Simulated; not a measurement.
# Cl3F2H3PTa: reaction (ligand exchange), part 4 of 4

Wanted: the energy profile along the reaction (ligand exchange), from relaxed end points and a band of images. Meant to form: Ta1–P7, H10–Cl2; to break: Ta1–Cl2, H10–P7. The start is a guess near the saddle point, from which both ends are pulled out.

RKS PBE/def2-SVP. The steps go on from the part before.

### 9 What the band shows

The run ended unconverged after 60 band iterations. The table shows its last band, which is no minimum-energy path. The 7 inner images lie between the fixed ends 0 and 8. Energy is taken from image 0, and the path length is the program's own coordinate along the band.

| image | path (Å) | energy (eV) | Ta1–P7 (Å) | H10–Cl2 (Å) | Ta1–Cl2 (Å) | H10–P7 (Å) | band force (eV/Å) |
| --- | --- | --- | --- | --- | --- | --- | --- |
| 0 | 0.000 | 0.0000 | 5.19 | 3.86 | 2.30 | 1.44 | - |
| 1 | 3.807 | 0.1227 | 5.72 | 2.44 | 2.29 | 1.44 | 0.143 |
| 2 | 7.585 | 0.0267 | 5.40 | 5.07 | 2.34 | 1.44 | 0.125 |
| 3 | 11.360 | 0.0226 | 5.59 | 3.47 | 2.29 | 1.44 | 0.043 |
| 4 | 15.133 | 0.0022 | 5.19 | 3.76 | 2.30 | 1.44 | 0.019 |
| 5 | 18.904 | -0.4894 | 2.78 | 4.11 | 2.36 | 1.43 | 0.009 |
| 6 | 22.675 | -0.0805 | 3.26 | 5.74 | 2.35 | 1.44 | 0.031 |
| 7* | 26.448 | 1.0128 | 2.64 | 1.42 | 2.87 | 1.92 | 0.000 |
| 8 | 27.900 | 0.9544 | 2.54 | 1.31 | 4.25 | 2.42 | - |

The star marks the climbing image.

image, energy (eV) and a bar:
```
        0      0.000 ##########
        1      0.123 ############
        2      0.027 ##########
        3      0.023 ##########
        4      0.002 ##########
        5     -0.489 
        6     -0.080 ########
        7      1.013 ##############################
        8      0.954 #############################
```

How the highest energy settled:

| iteration | highest image above image 0 (eV) | largest band force (eV/Å) |
| --- | --- | --- |
| 1 | 6.8800 | 15.628 |
| 6 | 1.7322 | 1.636 |
| 11 | 1.6085 | 0.705 |
| 16 | 1.2878 | 1.632 |
| 21 | 1.0557 | 0.895 |
| 26 | 1.0103 | 0.282 |
| 31 | 1.0128 | 1.002 |
| 36 | 1.0128 | 1.887 |
| 41 | 1.0128 | 0.535 |
| 46 | 1.0128 | 0.231 |
| 51 | 1.0128 | 0.216 |
| 56 | 1.0128 | 0.327 |
| 60 | 1.0128 | 0.143 |

Positions of all images (Å):

```xyz
10
image=0 dE=0.0000
Ta   -0.234   -0.628    0.012
Cl    2.020   -0.498   -0.416
F     0.085   -0.242    1.843
Cl   -0.724   -1.303   -2.178
Cl   -1.452    1.310   -0.194
F    -1.023   -2.215    0.615
P     1.979    3.715   -1.773
H     2.398    2.393   -2.167
H     0.584    3.375   -1.903
H     1.993    3.363   -0.375
10
image=1 dE=0.1227
Ta   -0.436   -0.854   -0.025
Cl    1.484    0.393   -0.011
F    -1.110   -0.182    1.619
Cl    0.058   -2.125   -1.928
Cl   -2.061    0.314   -1.157
F    -0.510   -2.516    0.866
P     2.641    3.700   -1.606
H     1.536    3.854   -2.507
H     1.853    4.287   -0.559
H     2.170    2.397   -1.228
10
image=2 dE=0.0267
Ta   -0.240   -0.775   -0.195
Cl    1.811   -1.640    0.539
F     0.298    0.860    0.553
Cl    0.173   -1.161   -2.411
Cl   -2.309    0.248   -0.589
F    -1.108   -2.188    0.662
P     1.889    4.026   -1.467
H     1.362    3.003   -2.332
H     0.919    3.774   -0.434
H     2.831    3.121   -0.861
10
image=3 dE=0.0226
Ta   -0.280   -0.795    0.226
Cl    1.994   -0.569    0.429
F    -0.494   -0.880    2.111
Cl   -0.209   -0.872   -2.116
Cl   -1.466    1.178    0.209
F    -1.063   -2.497    0.186
P     2.151    3.858   -1.697
H     2.252    3.266   -3.007
H     0.722    4.010   -1.814
H     2.019    2.570   -1.062
10
image=4 dE=0.0022
Ta   -0.243   -0.701   -0.310
Cl    1.992   -0.630   -0.832
F     0.055    0.435    1.181
Cl   -0.709   -2.267   -1.989
Cl   -1.570    0.900   -1.286
F    -0.926   -1.927    0.930
P     1.943    3.921   -1.178
H     1.805    2.888   -2.175
H     0.655    3.619   -0.605
H     2.622    3.031   -0.270
10
image=5 dE=-0.4894
Ta    0.033   -0.131   -0.192
Cl    2.221   -0.957   -0.485
F     0.632    0.594    1.460
Cl   -0.379   -0.392   -2.499
Cl   -1.822    1.313   -0.018
F    -0.776   -1.698    0.440
P     1.212    2.204   -1.144
H     2.339    2.105   -2.015
H     0.414    3.115   -1.897
H     1.751    3.117   -0.185
10
image=6 dE=-0.0805
Ta    0.184   -0.334   -0.057
Cl    1.723   -1.877    0.823
F     0.749    0.827    1.317
Cl    0.816   -0.859   -2.224
Cl   -1.578    1.154   -0.605
F    -1.173   -1.535    0.402
P     1.268    2.464   -1.332
H     0.470    2.704   -2.496
H     0.740    3.547   -0.556
H     2.427    3.178   -1.807
10
image=7 dE=1.0128
Ta   -0.176    0.251   -0.329
Cl    2.626   -0.203    0.080
F     0.033    1.256    1.263
Cl    0.146   -0.622   -2.473
Cl   -2.377    0.799   -0.602
F    -0.041   -1.415    0.545
P     1.269    2.243   -1.277
H     0.752    2.543   -2.577
H     0.791    3.380   -0.551
H     2.602    1.037   -0.612
10
image=8 dE=0.9544
Ta   -0.516    0.378   -0.398
Cl    3.668   -0.208    0.086
F    -0.314    1.368    1.204
Cl   -0.187   -0.551   -2.513
Cl   -2.752    0.832   -0.637
F     0.134   -1.156    0.453
P     1.165    2.108   -1.200
H     0.687    2.408   -2.516
H     0.651    3.268   -0.528
H     3.090    0.823   -0.486
```

### 10 Another band, settings changed

crystal.atoms is end A as relaxed above, and neb.final_atoms is end B, turned to lie on A. With 7 inner images the band has 9 in all. The start path is listed, through a guess of the saddle.

Contents of input.yaml:

```yaml
crystal:
  periodic: [false, false, false]
  atoms:
    - { symbol: Ta, position_ang: [-0.234195, -0.628096, 0.012044] }
    - { symbol: Cl, position_ang: [2.019962, -0.497794, -0.415557] }
    - { symbol: F, position_ang: [0.085398, -0.24172, 1.842956] }
    - { symbol: Cl, position_ang: [-0.724289, -1.302671, -2.17794] }
    - { symbol: Cl, position_ang: [-1.452109, 1.309511, -0.194279] }
    - { symbol: F, position_ang: [-1.023019, -2.214914, 0.61529] }
    - { symbol: P, position_ang: [1.979243, 3.714955, -1.773376] }
    - { symbol: H, position_ang: [2.397819, 2.392613, -2.16698] }
    - { symbol: H, position_ang: [0.583923, 3.375009, -1.902535] }
    - { symbol: H, position_ang: [1.992868, 3.362806, -0.374624] }
basis:
  gaussian: { orbitals: def2-SVP }
hamiltonian:
  xc: pbe
neb:
  order_check: false
  images: 7
  f_tol: 0.03
  max_iterations: 60
  spring: { min: 2.0, max: 10.0 }
  final_atoms:
    - { symbol: Ta, position_ang: [-0.5160578, 0.37766649, -0.39809862] }
    - { symbol: Cl, position_ang: [3.66790839, -0.20798722, 0.08614661] }
    - { symbol: F, position_ang: [-0.31355158, 1.36795843, 1.20420202] }
    - { symbol: Cl, position_ang: [-0.18744177, -0.55138204, -2.51321071] }
    - { symbol: Cl, position_ang: [-2.75185388, 0.83180021, -0.63672913] }
    - { symbol: F, position_ang: [0.13373692, -1.15580186, 0.4530337] }
    - { symbol: P, position_ang: [1.16501967, 2.10847652, -1.19965836] }
    - { symbol: H, position_ang: [0.68662869, 2.4079406, -2.51635894] }
    - { symbol: H, position_ang: [0.6514495, 3.26757181, -0.52813595] }
    - { symbol: H, position_ang: [3.08976285, 0.82345606, -0.48619161] }
  initial_path:
    images:
      - { positions_ang: [[-0.234195, -0.628096, 0.012044], [2.019962, -0.497794, -0.415557], [0.085398, -0.24172, 1.842956], [-0.724289, -1.302671, -2.17794], [-1.452109, 1.309511, -0.194279], [-1.023019, -2.214914, 0.61529], [1.979243, 3.714955, -1.773376], [2.397819, 2.392613, -2.16698], [0.583923, 3.375009, -1.902535], [1.992868, 3.362806, -0.374624]] }
      - { positions_ang: [[-0.16883239, -0.47366906, 0.01103974], [2.22620462, -0.34877749, -0.30068554], [0.06441743, -0.17614879, 1.86661863], [-0.52815472, -0.98950368, -2.24881374], [-1.41125488, 1.50192348, -0.15647766], [-0.98548989, -2.09056431, 0.4673138], [1.69462164, 3.38219829, -1.64005159], [2.29743669, 2.32914954, -2.1322808], [0.38661231, 3.24728378, -1.9448096], [2.05004019, 2.88780723, -0.45685423]] }
      - { positions_ang: [[-0.10346978, -0.31924211, 0.01003548], [2.43244725, -0.19976098, -0.18581408], [0.04343686, -0.11057758, 1.89028126], [-0.33202044, -0.67633636, -2.31968749], [-1.37040076, 1.69433597, -0.11867632], [-0.94796078, -1.96621462, 0.31933761], [1.41000028, 3.04944159, -1.50672719], [2.19705438, 2.26568608, -2.09758161], [0.18930161, 3.11955856, -1.98708421], [2.10721239, 2.41280846, -0.53908446]] }
      - { positions_ang: [[-0.03810717, -0.16481517, 0.00903122], [2.63868987, -0.05074446, -0.07094262], [0.02245629, -0.04500637, 1.9139439], [-0.13588616, -0.36316904, -2.39056123], [-1.32954664, 1.88674845, -0.08087499], [-0.91043166, -1.84186494, 0.17136141], [1.12537891, 2.71668488, -1.37340278], [2.09667207, 2.20222262, -2.06288241], [-0.00800908, 2.99183334, -2.02935881], [2.16438458, 1.93780968, -0.62131469]] }
      - { positions_ang: [[0.02725543, -0.01038822, 0.00802696], [2.84493249, 0.09827205, 0.04392884], [0.00147572, 0.02056483, 1.93760653], [0.06024812, -0.05000172, -2.46143498], [-1.28869252, 2.07916094, -0.04307365], [-0.87290255, -1.71751525, 0.02338522], [0.84075755, 2.38392817, -1.24007838], [1.99628976, 2.13875916, -2.02818321], [-0.20531978, 2.86410812, -2.07163341], [2.22155678, 1.46281091, -0.70354492]] }
      - { positions_ang: [[-0.10857287, 0.08662546, -0.09350444], [3.05067647, 0.02170723, 0.05448328], [-0.0772811, 0.35741323, 1.7542554], [-0.00167435, -0.1753468, -2.47437891], [-1.65448286, 1.76732076, -0.19148752], [-0.62124268, -1.5770869, 0.13079734], [0.92182308, 2.31506526, -1.22997337], [1.66887449, 2.20605452, -2.15022714], [0.00887254, 2.96497404, -1.68575905], [2.43860829, 1.3029722, -0.64920659]] }
      - { positions_ang: [[-0.24440118, 0.18363913, -0.19503583], [3.25642044, -0.05485759, 0.06503772], [-0.15603793, 0.69426163, 1.57090428], [-0.06359682, -0.30069188, -2.48732285], [-2.0202732, 1.45548057, -0.33990139], [-0.36958282, -1.43665855, 0.23820946], [1.00288861, 2.24620235, -1.21986837], [1.34145922, 2.27334988, -2.27227108], [0.22306486, 3.06583996, -1.29988468], [2.65565981, 1.14313349, -0.59486826]] }
      - { positions_ang: [[-0.38022949, 0.28065281, -0.29656723], [3.46216442, -0.1314224, 0.07559217], [-0.23479475, 1.03111003, 1.38755315], [-0.1255193, -0.42603696, -2.50026678], [-2.38606354, 1.14364039, -0.48831526], [-0.11792295, -1.2962302, 0.34562158], [1.08395414, 2.17733944, -1.20976337], [1.01404396, 2.34064524, -2.39431501], [0.43725718, 3.16670589, -0.91401032], [2.87271133, 0.98329477, -0.54052994]] }
      - { positions_ang: [[-0.5160578, 0.37766649, -0.39809862], [3.66790839, -0.20798722, 0.08614661], [-0.31355158, 1.36795843, 1.20420202], [-0.18744177, -0.55138204, -2.51321071], [-2.75185388, 0.83180021, -0.63672913], [0.13373692, -1.15580186, 0.4530337], [1.16501967, 2.10847652, -1.19965836], [0.68662869, 2.4079406, -2.51635894], [0.6514495, 3.26757181, -0.52813595], [3.08976285, 0.82345606, -0.48619161]] }
```

Started as:

```bash
dft run input.yaml --threads 4 --pin off --max-ram 5120MiB --backend cpu --events-out ev --progress --plain --runs-dir out
```

The program printed, shortened:

```text
Warning: RAYON_NUM_THREADS=4 ignored (pool sized by the plan → 4); use --threads N
[...]
Functional definition: PBE
[...]
1566 factors; their error is unknown
[...]
mean field -53856.60364429 eV, -1979.1936786105 hartree, gradient 2.3e-5 eV, S^2 0.000000; 0 other end points of the search recorded, 0 dependent functions left out
[...]
reference -53856.60370994 eV, -1979.1936810231 hartree; 50, 50 occupied and 97, 97 virtual orbitals, 1566 factors
[...]
reference -53853.08704972 eV, -1979.0644461436 hartree; 50, 50 occupied and 97, 97 virtual orbitals, 1566 factors
NEB iter   1: max|band force component| = 1.563e1 eV/Å  barrier→ = 6.8800 eV  barrier← = 5.9256 eV  Δτ_max = 0.2000 Å  (623 SCF iters)
[...]
NEB iter   3: max|band force component| = 2.721e0 eV/Å  barrier→ = 2.5128 eV  barrier← = 1.5584 eV  Δτ_max = 0.2000 Å  (266 SCF iters)
NEB iter   4: max|band force component| = 1.479e0 eV/Å  barrier→ = 2.2065 eV  barrier← = 1.2520 eV  Δτ_max = 0.2000 Å  (264 SCF iters)
```

### 11 More of the same log: band between the two ends

The log, continued, shortened:

```text
NEB iter   5: max|band force component| = 9.653e-1 eV/Å  barrier→ = 1.9809 eV  barrier← = 1.0264 eV  Δτ_max = 0.2000 Å  (257 SCF iters)
[...]
NEB iter  15: max|band force component| = 2.608e-1 eV/Å  barrier→ = 1.2740 eV  barrier← = 0.3195 eV  CI = image 4  Δτ_max = 0.0500 Å  (234 SCF iters)
[...]
NEB iter  25: max|band force component| = 8.855e-1 eV/Å  barrier→ = 1.0397 eV  barrier← = 0.0852 eV  CI = image 6  Δτ_max = 0.2000 Å  (254 SCF iters)
[...]
Atom 6 at     1.351527     2.205865    -1.254746 Å, force    -0.000044     0.000021     0.000015 eV/Å
Atom 7 at     0.884281     2.536123    -2.565782 Å, force    -0.000022     0.000014    -0.000020 eV/Å
Atom 8 at     0.915196     3.364949    -0.535963 Å, force     0.000007    -0.000017    -0.000004 eV/Å
Atom 9 at     2.602891     0.931276    -0.561450 Å, force     0.000160     0.000506    -0.000287 eV/Å
Dipole moment:    -0.066007     0.345711    -0.192485 e Å
this run last wrote the band of iteration 45 to <dir>
```

Wall time 22 min (4 threads of Arm Neoverse N1, shared host); peak memory 0.25 GiB.

### 12 What the band shows

Images 0 and 8 are the ends. Energies count from image 0; the path length is the program's own measure over all atoms.

| image | path (Å) | energy (eV) | Ta1–P7 (Å) | H10–Cl2 (Å) | Ta1–Cl2 (Å) | H10–P7 (Å) | band force (eV/Å) |
| --- | --- | --- | --- | --- | --- | --- | --- |
| 0 | 0.000 | 0.0000 | 5.19 | 3.86 | 2.30 | 1.44 | - |
| 1 | 2.091 | 0.0335 | 5.41 | 3.58 | 2.31 | 1.44 | 0.015 |
| 2 | 4.183 | 0.0378 | 5.55 | 4.91 | 2.34 | 1.44 | 0.029 |
| 3 | 6.270 | 0.0127 | 4.41 | 3.16 | 2.35 | 1.44 | 0.023 |
| 4 | 8.360 | 0.8691 | 2.63 | 1.73 | 2.67 | 1.62 | 0.001 |
| 5* | 8.778 | 1.0128 | 2.64 | 1.42 | 2.87 | 1.92 | 0.001 |
| 6 | 9.195 | 1.0013 | 2.61 | 1.34 | 3.13 | 2.20 | 0.005 |
| 7 | 9.690 | 0.9834 | 2.57 | 1.32 | 3.63 | 2.33 | 0.002 |
| 8 | 10.388 | 0.9544 | 2.54 | 1.31 | 4.25 | 2.42 | - |

The star marks the climbing image.

image, energy (eV) and a bar:
```
        0      0.000 
        1      0.034 #
        2      0.038 #
        3      0.013 
        4      0.869 ##########################
        5      1.013 ##############################
        6      1.001 ##############################
        7      0.983 #############################
        8      0.954 ############################
```

### 13 What came out

The summary covers parts 1 to 4.

| quantity | value |
| --- | --- |
| end A | 29 moves, 0.262 eV lower |
| end B | 10 moves, 0.095 eV lower |
| first band: band | not converged after 60 iterations |
| first band: highest image of the last band | 1.01 eV above image 0 (no barrier of the system) |
| second band | top 1.013 eV above image 0, 45 iterations, 7 inner images |
| time, first and second band | 29 min and 22 min |

In the first band: the band did not converge, so no barrier can be quoted. Its largest force still stood at 0.14 eV/Å, against a threshold of 0.03. By distance, end A alone has Ta1–Cl2, P7–H10 and end B alone has Ta1–P7, Cl2–H10.
